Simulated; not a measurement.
What each level of theory costs: C8H8, SMILES C=Cc1ccccc1, on Neoverse N1 cores, threads left to the program

All times were clocked for whole runs of the program, start-up included, one run at a time with no other job on the machine: an Arm Neoverse N1 node (56 of its 64 cores, memory capped at 64 GiB); an Intel Xeon 6975P-C node (Granite Rapids, 96 cores, 192 hardware threads, 360 GiB); a node with eight NVIDIA H100 80GB cards and 96 AMD EPYC 7R13 cores; a node with four NVIDIA GB300 Max-Q cards and 144 Grace (Neoverse V2) cores; a node with four NVIDIA GB200 cards and 144 Grace (Neoverse V2) cores. Times and memory are rounded to two significant figures, and ratios are formed from the unrounded values. A row is a single run, so small differences between rows aren't established. System services beside the runs took up to 4 cores (rounded up). Runs with a thread on every core shared the cores with them. Precision is the program's default, which works at lower precision where that pays. Card memory is the largest of readings taken every 0.4 s, so short peaks can be missed, and it isn't given for runs under about 3 s. It shows what a run took, which needn't be the least that it can run in: the program holds more work at once where threads and free memory allow. The program fits or factors the two-electron integrals of a Gaussian basis by default.

The first rung is HF.

Commands are shown without the flags for output files and display.

- atoms: 16
- electrons: 56
- basis: def2-tzvp
- basis functions: 296

The input file:

```yaml
crystal:
  periodic: [false, false, false]
  atoms:
    - { symbol: C, position_ang: [-2.7600, -0.7500, -0.2900] }
    - { symbol: C, position_ang: [-1.9000, 0.2700, -0.1600] }
    - { symbol: C, position_ang: [-0.4400, 0.1700, -0.0300] }
    # ... 12 more atoms, left out here ...
    - { symbol: H, position_ang: [-0.2000, 2.3200, 0.1000] }
basis:
  gaussian: { orbitals: def2-tzvp }
hamiltonian: { xc: hf }
```

Command for every rung:

```bash
taskset -c 8-63 dft run input.yaml --backend cpu --max-ram 64GiB
```

Lines that stand in the other rungs' inputs in place of, or beside, those above:

```yaml
# PBE
hamiltonian: { xc: pbe }
# r2SCAN
hamiltonian: { xc: r2scan }
# PBE0
hamiltonian: { xc: pbe0 }
# wB97M-V
hamiltonian: { xc: { name: wB97M-V } }
# MP2
correlation: { method: mp2 }
# (no hamiltonian line)
# RPA on PBE0
hamiltonian: { xc: pbe0 }
correlation: { method: rpa }
# CCSD(T)
correlation: { method: ccsd_t }
# (no hamiltonian line)
```

| level | wall time | stage clocks | of them integrals and mean field | outside them | SCF iterations | threads | host memory (GiB) | from the log |
| --- | --- | --- | --- | --- | --- | --- | --- | --- |
| PBE | 1.2 s | 1.1 s |  | 0.099 s | 22 | 56 | 0.65 |  |
| HF | 1.3 s | 1.2 s |  | 0.092 s | 15 | 56 | 1.4 |  |
| PBE0 | 1.4 s | 1.3 s |  | 0.10 s | 20 | 56 | 0.96 |  |
| r2SCAN | 2.1 s | 2.0 s |  | 0.12 s | 21 | 56 | 0.76 |  |
| MP2 | 2.3 s | 2.2 s | 2.1 s | 0.11 s | 20 | 56 | 1.1 | restricted state unstable |
| RPA on PBE0 | 3.3 s | 3.1 s | 2.3 s | 0.12 s | 22 | 56 | 1.3 |  |
| CCSD(T) | 71 s | 70 s | 2.3 s | 1.5 s | 28 | 56 | 11 | restricted state unstable |

The stage clocks are the program's own, summed: integrals and mean field (with any wait for a card to open) and correlated steps. Outside them lie the rest of start-up, exit and work without a clock of its own.

SCF iterations count the mean-field evaluations that the program logged over all starts and steps, those after a first convergence included. Functionals ending in -V hold the non-local VV10 term, a sum over pairs of grid points whose cost follows the grid and not the basis. Correlated methods freeze the cores.

«restricted state unstable»: the stability test found that unrestricted orbitals would lower the mean field; the run kept the restricted one. A row without this remark may not have been tested. «workers unbound»: the program didn't bind its workers to cores in this run.

The correlated rungs form their own integrals and mean field, which can cost more than the first rung's, so the added time isn't the cost of correlation alone.

Of the 71 s of CCSD(T), the CCSD cycles take 15 s and (T) 49 s.

The first rung takes only 1.3 s, 1.2 s of it on the stage clocks, in a single run. That is too short to divide by, since fixed costs and noise weigh heavily on it, so no ratios to it are given. The cost of one level against another in a larger system can differ much from what these times suggest.

The same inputs on other machines (Xeon 6975P-C cores, threads left to the program: dft run input.yaml --backend cpu; 1 × H100: dft run input.yaml --backend cuda --devices 1; 1 × GB300: dft run input.yaml --backend cuda --devices 1; 1 × GB200: dft run input.yaml --backend cuda --devices 1). Wall time, with the stage clocks in brackets, then large parts of it, card memory and remarks from the log (those on the input that the first machine's log also gives are left out):

| level | Xeon 6975P-C cores | 1 × H100 | 1 × GB300 | 1 × GB200 |
| --- | --- | --- | --- | --- |
| CCSD(T) | 9.7 s (8.8 s; mean field 1.6 s; CCSD cycles 2.7 s; (T) 3.7 s; restricted state unstable; workers unbound) | 3.9 s (2.8 s; mean field 1.1 s; CCSD cycles 0.54 s; (T) 0.88 s; 16 GiB; restricted state unstable) | 4.9 s (4.0 s; mean field 2.7 s; CCSD cycles 0.50 s; (T) 0.50 s; 18 GiB; restricted state unstable) | 4.3 s (3.6 s; mean field 2.5 s; (T) 0.50 s; 17 GiB; restricted state unstable) |
| HF | 0.79 s (0.72 s; workers unbound) | 1.8 s (0.75 s) | 2.5 s (1.8 s) | 1.9 s (1.3 s) |
| MP2 | 1.5 s (1.4 s; mean field 1.4 s; restricted state unstable; workers unbound) | 2.1 s (1.0 s; mean field 1.0 s; restricted state unstable) | 3.1 s (2.4 s; mean field 2.4 s; 2.9 GiB; restricted state unstable) | 2.5 s (1.9 s; mean field 1.9 s; restricted state unstable) |
| PBE | 0.63 s (0.56 s; workers unbound) | 1.9 s (0.85 s) | 2.9 s (2.2 s) | 2.6 s (2.0 s) |
| PBE0 | 0.78 s (0.70 s; workers unbound) | 2.0 s (0.90 s) | 3.3 s (2.6 s; 2.9 GiB) | 2.5 s (1.8 s) |
| RPA on PBE0 | 1.8 s (1.7 s; mean field 1.3 s; workers unbound) | 2.7 s (1.5 s; mean field 1.3 s) | 4.6 s (3.9 s; mean field 3.7 s; 5.2 GiB) | 3.3 s (2.7 s; mean field 2.6 s; 3.2 GiB) |
| r2SCAN | 0.85 s (0.78 s; workers unbound) | 2.0 s (1.0 s) | 3.9 s (3.2 s; 2.9 GiB) | 2.6 s (2.0 s) |
| wB97M-V | 1.5 s (1.4 s; workers unbound) | 2.6 s (1.5 s) | 5.5 s (4.9 s; 3.2 GiB) | 3.2 s (2.5 s; 3.4 GiB) |

On some of these machines the first rung is short, so ratios to it would be rough, and on cards its stage clocks hold the wait for the card to open.

Task: How long does wB97M-V take on Neoverse N1 cores, threads left to the program?

Result: 3.2 s, against 1.3 s for the first rung, in 18 SCF iterations against 15; peak host memory 1.4 GiB.
